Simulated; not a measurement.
# Lutetium, simple cubic: r²SCAN0 at the r²SCAN geometry

How do the levels change when part of the exchange is made exact, and what does it cost? Spin polarisation is left out. The cell comes from an earlier r²SCAN relaxation. Exact exchange is dear, so the k-mesh is coarse, and r²SCAN is run on the same mesh for comparison.

Program: an electronic-structure code. Level of theory: DFT, plane waves (500 eV) with PBE-made PAW files, scalar-relativistic; functionals as named at each step. These are calculated values, not measurements.

## (1) The system as given

The structure is cubic, space group Pm-3m (No. 221). The conventional cell has a = 3.175 Å, b = 3.175 Å, c = 3.175 Å, α = 90.00°, β = 90.00°, γ = 90.00°. Lu (site symmetry m-3m) has 6 Lu at 3.17 Å as nearest neighbours.

Coordinates:

```cif
data_structure
_symmetry_space_group_name_H-M 'P 1'
_symmetry_Int_Tables_number 1
_cell_length_a 3.1747
_cell_length_b 3.1747
_cell_length_c 3.1747
_cell_angle_alpha 90.000
_cell_angle_beta 90.000
_cell_angle_gamma 90.000
_cell_volume 32.00
loop_
_atom_site_label
_atom_site_type_symbol
_atom_site_fract_x
_atom_site_fract_y
_atom_site_fract_z
_atom_site_occupancy
Lu1 Lu 0.00000 0.00000 0.00000 1
```

## (2) r²SCAN on the coarse mesh

The run with r²SCAN.

File input.yaml:

```yaml
crystal:
  lattice:
    - [3.1747185067, 0.0, 0.0]
    - [0.0, 3.1747185067, 0.0]
    - [0.0, 0.0, 3.1747185067]
  atoms:
    - { symbol: Lu, position: [0.0, 0.0, 0.0] }
hamiltonian:
  xc: r2scan
  pseudopotentials:
    kind: paw
    paw:
      Lu: "pseudopotentials/Lu.paw"
basis:
  ecutwfc: 500
  fft_grid_basis: typed
kpoints:
  mp_grid: { grid: [5, 5, 5], shift: [0, 0, 0] }
magnetization:
  spin_polarized: false
scf:
  occupations: { method: fermi_dirac, width: 0.1 }
```

On the command line:

```console
dft run input.yaml --threads 4 --pin off --max-ram 8192MiB --backend cpu --events-out ev --progress --plain --runs-dir out
```

Standard output, shortened:

```text
Warning: RAYON_NUM_THREADS=4 ignored (pool sized by the plan → 4); use --threads N
[...]
Pseudopotentials: kind: paw
Pseudopotential: Lu, paw, valence charge 25, recommended cutoff 500 eV (meta_gga), <dir>
Functional definition: r2SCAN
[...]
Crystal: 1 atoms, lattice volume = 31.997 Å³
Basis set: ecut = 500 eV, 799 PW (Γ), exchange–correlation on 96×96×96 points (64 copies of the dense FFT grid, shifted against one another)
Bands: 17, of which v1, the nominal top of the filled ones, is band 13 counted from 1 (12 counted from 0)
Symmetry: 48 space group operations
Space group: Pm-3m (ITA 221), of the structure as read, at distance tolerance 3.2e-5 Å
k-points: 10 of 125
[...]
SCF iter   1: F=—  HF=-14742.779252 eV  |F-HF|=—  |Δ(HF+E_count)|=         —  Δρ=8.83e-3  dr2=1.99e-2  dr2_τ=8.44e-3  ethr=1.77e-3  ⟨swp⟩=5.3  Hψ=919  notcnv=0
[...]
SCF iter   8: F=-14742.762442 eV  HF=-14742.762442 eV  |F-HF|=6.63e-9  |Δ(HF+E_count)|=   4.03e-8  Δρ=1.97e-6  dr2=1.16e-9  dr2_τ=8.37e-11  ethr=1.00e-10  ⟨swp⟩=3.9  Hψ=478  notcnv=0
[...]
SCF converged after 8 iterations
Free energy (F): -14742.762442 eV
[...]
E sigma→0 (E₀):  -14742.728287 eV
Entropy (-TS):   -0.068311 eV (-68.311 meV/atom)
Fermi energy:    12.300850 eV
[...]
```

Run time: 0.58 s. Hardware: 4 threads of Arm Neoverse V1, shared host; peak memory 0.31 GiB.

## (3) r²SCAN0 on the coarse mesh

The run with r²SCAN0.

input.yaml: that of step 2 with these lines changed.

```diff
@@ -8,3 +8,3 @@
 hamiltonian:
-  xc: r2scan
+  xc: r2scan0
   pseudopotentials:
```

On the command line:

```console
dft run input.yaml --threads 4 --pin off --max-ram 8192MiB --backend cpu --events-out ev --progress --plain --runs-dir out
```

Standard output, shortened:

```text
Warning: RAYON_NUM_THREADS=4 ignored (pool sized by the plan → 4); use --threads N
[...]
[... 2 set-up lines as earlier in the session ...]
Functional definition: r2SCAN0
[...]
Crystal: 1 atoms, lattice volume = 31.997 Å³
Basis set: ecut = 500 eV, 799 PW (Γ), exchange–correlation on 96×96×96 points (64 copies of the dense FFT grid, shifted against one another)
Bands: 17, of which v1, the nominal top of the filled ones, is band 13 counted from 1 (12 counted from 0)
[... 2 set-up lines as earlier in the session ...]
k-points: 10 of 125
[...]
SCF iter   1: F=—  HF=-14742.790824 eV  |F-HF|=—  |Δ(HF+E_count)|=         —  Δρ=1.00e-2  dr2=2.61e-2  dr2_τ=9.95e-3  ethr=1.77e-3  ⟨swp⟩=5.4  Hψ=701  notcnv=0
[...]
Frozen-core exchange: fock
[...]
hybrid outer 4: dexx = +2.184e-9 eV, tail = 7.28e-9 eV, Δε = 4.88e-4 eV (about 3.98e-4 eV left of the loop's levels)
hybrid SCF converged: 4 outer / 22 inner (+10 warm-up), last move |dexx| = 2.18e-9 eV, tail = 7.28e-9 eV
Stability not checked: this state was not tested for a lower state beside it, because the functional holds exact exchange (a hybrid, or Hartree-Fock), whose exchange loop this test does not read (fock_operator; see scf.lower_state_search)
Free energy (F): -14737.913781 eV
Frozen-core exchange: fock
[...]
E sigma→0 (E₀):  -14737.902003 eV
Entropy (-TS):   -0.023556 eV (-23.556 meV/atom)
Fermi energy:    12.490037 eV
[...]
--- Band table (eV; the first three rows and the last of 10) ---
  k-point 0: bands = ["-49.2979", "-17.8772", "-17.8772", "-17.8772", "3.3036", "3.3036", "3.3036", "3.3337", "3.3337", "3.3337", "3.3593", "5.0426", "12.8840", "12.8840", "19.9494"]
[...]
  guard bands above this table: 2 of the run's 17 bands. The solve was not asked for them (output.publish_guard_bands: true or output.eigenvalues: true publishes all)
```

Run time: 7.2 s. Hardware: 4 threads of Arm Neoverse V1, shared host; peak memory 0.95 GiB.

## (4) The functionals compared

| functional | gap on the mesh | Fermi energy (eV) | SCF cycles | exchange loops | CPU time |
| --- | --- | --- | --- | --- | --- |
| r²SCAN | none (levels filled in part) | 12.301 | 8 | - | 1.4 s |
| r²SCAN0 | none (levels filled in part) | 12.490 | 32 | 4 | 23 s |

## (5) Results

| quantity | value |
| --- | --- |
| r²SCAN: gap | none (levels filled in part) |
| r²SCAN0: gap | none (levels filled in part) |
| r²SCAN0: SCF cycles, exchange loops | 32, 4 |
| r²SCAN0: CPU time over that of r²SCAN | 16 |
| r²SCAN0: relative to hcp | +995 meV/atom |

In words: Neither r²SCAN nor r²SCAN0 shows a clean gap on this mesh. r²SCAN0 cost 16 times the CPU time of r²SCAN. The exchange operator of r²SCAN0 was renewed in 4 outer loops. To compare with dense-mesh energies, the change of r²SCAN from this mesh and smearing to its dense run (-29.9 meV/atom, from a run not shown) is added. Under r²SCAN0 it lies 995 meV/atom above hcp (computed apart in the same way); on such meshes a few tens of meV are uncertain for metals. Absolute energies differ from functional to functional, by eV per atom at times, and say nothing by themselves.
